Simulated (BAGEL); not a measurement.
# HF/3-21G (density fitting with qzvpp-jkfit) run of GaH3Se (SMILES [GaH2][SeH])

Aim: the energy change on altering one bond length of GaH3Se at HF/3-21G (density fitting with qzvpp-jkfit), from 2 runs. 

The results are computed with BAGEL 1.2.2.

1 further run of the same task is left out (it didn't finish).

## Step 1: The molecule

The species is GaH3Se (5 atoms), meant as a singlet with charge 0. SMILES: `[GaH2][SeH]`. Geometry: relaxed at PBE0-D4/def2-TZVP.

Bond lengths: Ga1–Se2 2.322 Å, Ga1–H3 1.560 Å, Ga1–H4 1.560 Å, Se2–H5 1.468 Å. Angles: Ga1–Se2–H5 93.6°, Se2–Ga1–H3 118.4°, Se2–Ga1–H4 115.1°, H3–Ga1–H4 126.5°.

## Step 2: The energy at HF/3-21G (density fitting with qzvpp-jkfit)

input.json reads:

```json
{ "bagel" : [

{
  "title" : "molecule",
  "basis" : "3-21g",
  "df_basis" : "qzvpp-jkfit",
  "angstrom" : "true",
  "geometry" : [
    { "atom" : "Ga", "xyz" : [   -0.491300,   -0.510600,   -0.176500 ] },
    { "atom" : "Se", "xyz" : [    0.747000,    1.439100,   -0.414500 ] },
    { "atom" : "H", "xyz" : [   -0.183900,   -1.440400,    1.037800 ] },
    { "atom" : "H", "xyz" : [   -1.567500,   -0.750300,   -1.280000 ] },
    { "atom" : "H", "xyz" : [    1.545600,    1.188600,    0.791900 ] }
  ]
},
{
  "title" : "hf"
},
{
  "title" : "print",
  "file" : "orbitals.molden",
  "orbitals" : "true"
}

]}
```

Launch:

```
$ BAGEL_NUM_THREADS=1 BAGEL input.json > input.out
```

Standard output:

```text
* using 1 threads per process

  ===============================================================
  ===============================================================

  *** Geometry ***

  { "atom" : "Ga", "xyz" : [     -0.928422,     -0.964894,     -0.333537 ] },
  { "atom" : "Se", "xyz" : [      1.411625,      2.719505,     -0.783291 ] },
  { "atom" : "H", "xyz" : [     -0.347521,     -2.721962,      1.961158 ] },
  { "atom" : "H", "xyz" : [     -2.962146,     -1.417862,     -2.418849 ] },
  { "atom" : "H", "xyz" : [      2.920761,      2.246128,      1.496474 ] },

  Number of auxiliary basis functions:      586

  Since a DF basis is specified, we compute 2- and 3-index integrals:
    o Being stored without compression. Storage requirement is 0.012 GB

  Number of basis functions:       50
  Number of electrons      :       68

    * METHOD: MOLECULE                             0.38

  *** RHF ***

  === Nuclear Repulsion ===
   290.5987612895

      * DIIS with orbital gradients will be used.

  === RHF iteration (3-21g) ===
      0      -4304.02428646          0.00669393           0.10
      1      -4304.04869402          0.00148174           0.09
      2      -4304.05033855          0.00045715           0.09
      3      -4304.05049399          0.00007182           0.08
      4      -4304.05049890          0.00001497           0.09
      5      -4304.05049917          0.00000282           0.09
      6      -4304.05049918          0.00000042           0.09
      7      -4304.05049918          0.00000012           0.09
      8      -4304.05049918          0.00000003           0.09
      9      -4304.05049918          0.00000001           0.09
    * SCF iteration converged.

    * Permanent dipole moment:
           (    0.175800,     0.621240,    -0.344386) a.u.

    * METHOD: HF                                   1.14

    * METHOD: PRINT                                0.01

  ===============================================================
```

Run time: 1.8 s. Hardware: 1 thread of Intel Xeon 6975P-C (Granite Rapids), shared host; peak memory 0.11 GiB.

## Step 3: The distorted shape, same level

calc.json reads:

```json
{ "bagel" : [

{
  "title" : "molecule",
  "basis" : "3-21g",
  "df_basis" : "qzvpp-jkfit",
  "angstrom" : true,
  "geometry" : [
    { "atom" : "Ga", "xyz" : [      -1.481953,      -2.070381,       0.013903 ] },
    { "atom" : "Se", "xyz" : [       0.747000,       1.439100,      -0.414500 ] },
    { "atom" : "H", "xyz" : [      -1.174553,      -3.000181,       1.228203 ] },
    { "atom" : "H", "xyz" : [      -2.558153,      -2.310081,      -1.089597 ] },
    { "atom" : "H", "xyz" : [       1.545600,       1.188600,       0.791900 ] }
  ]
},

{
  "title" : "hf"
},

{
  "title" : "print",
  "file" : "orbitals.molden",
  "orbitals" : true
}

]}
```

Launch:

```
$ BAGEL_NUM_THREADS=1 BAGEL calc.json > calc.out
```

Standard output:

```text
* using 1 threads per process

  ===============================================================
  ===============================================================

  *** Geometry ***

  { "atom" : "Ga", "xyz" : [     -2.800485,     -3.912453,      0.026273 ] },
  { "atom" : "Se", "xyz" : [      1.411625,      2.719505,     -0.783291 ] },
  { "atom" : "H", "xyz" : [     -2.219583,     -5.669520,      2.320967 ] },
  { "atom" : "H", "xyz" : [     -4.834209,     -4.365420,     -2.059040 ] },
  { "atom" : "H", "xyz" : [      2.920761,      2.246128,      1.496474 ] },

  Number of auxiliary basis functions:      586

  Since a DF basis is specified, we compute 2- and 3-index integrals:
    o Being stored without compression. Storage requirement is 0.012 GB

  Number of basis functions:       50
  Number of electrons      :       68

    * METHOD: MOLECULE                             0.32

  *** RHF ***

  === Nuclear Repulsion ===
   177.8454183899

      * DIIS with orbital gradients will be used.

  === RHF iteration (3-21g) ===
      0      -4303.83547711          0.00965646           0.10
      1      -4303.89554903          0.00575437           0.09
      2      -4303.91575947          0.00129134           0.09
      3      -4303.91744978          0.00032312           0.09
      4      -4303.91760886          0.00008591           0.09
      5      -4303.91762141          0.00001120           0.09
      6      -4303.91762165          0.00000207           0.09
      7      -4303.91762166          0.00000040           0.09
      8      -4303.91762166          0.00000013           0.09
      9      -4303.91762166          0.00000003           0.09
     10      -4303.91762166          0.00000001           0.09
    * SCF iteration converged.

    * Permanent dipole moment:
           (    1.448274,     2.528200,    -0.501924) a.u.

    * METHOD: HF                                   1.29

    * METHOD: PRINT                                0.01

  ===============================================================
```

It took 1.9 s on 1 thread of Intel Xeon 6975P-C (Granite Rapids), shared host; peak memory 0.11 GiB.

## Step 4: Outcome

At HF/3-21G (density fitting with qzvpp-jkfit):

| quantity | value |
| --- | --- |
| first shape: total energy | -4304.05050 Eh |
| first shape: dipole moment | 1.86 D |
| first shape: HOMO energy | -9.65 eV |
| first shape: LUMO energy | 1.05 eV |
| first shape: HOMO–LUMO gap | 10.70 eV |
| distorted shape: total energy | -4303.91762 Eh |
| distorted shape: dipole moment | 7.51 D |
| distorted shape: HOMO energy | -7.14 eV |
| distorted shape: LUMO energy | -1.14 eV |
| distorted shape: HOMO–LUMO gap | 6.01 eV |
| energy change with the Ga1–Se2 bond stretched from 2.322 to 4.179 Å | 3.616 eV |

**Reading.** One bond (distorted shape) is far stretched, which a spin-restricted single reference describes badly; a broken-symmetry solution may lie lower. With the Ga1–Se2 bond stretched from 2.322 to 4.179 Å the energy rises by 3.62 eV (349 kJ/mol). The first shape isn't relaxed at this level, so the change isn't measured from a minimum. A restricted reference can't describe the breaking bond well at this length.
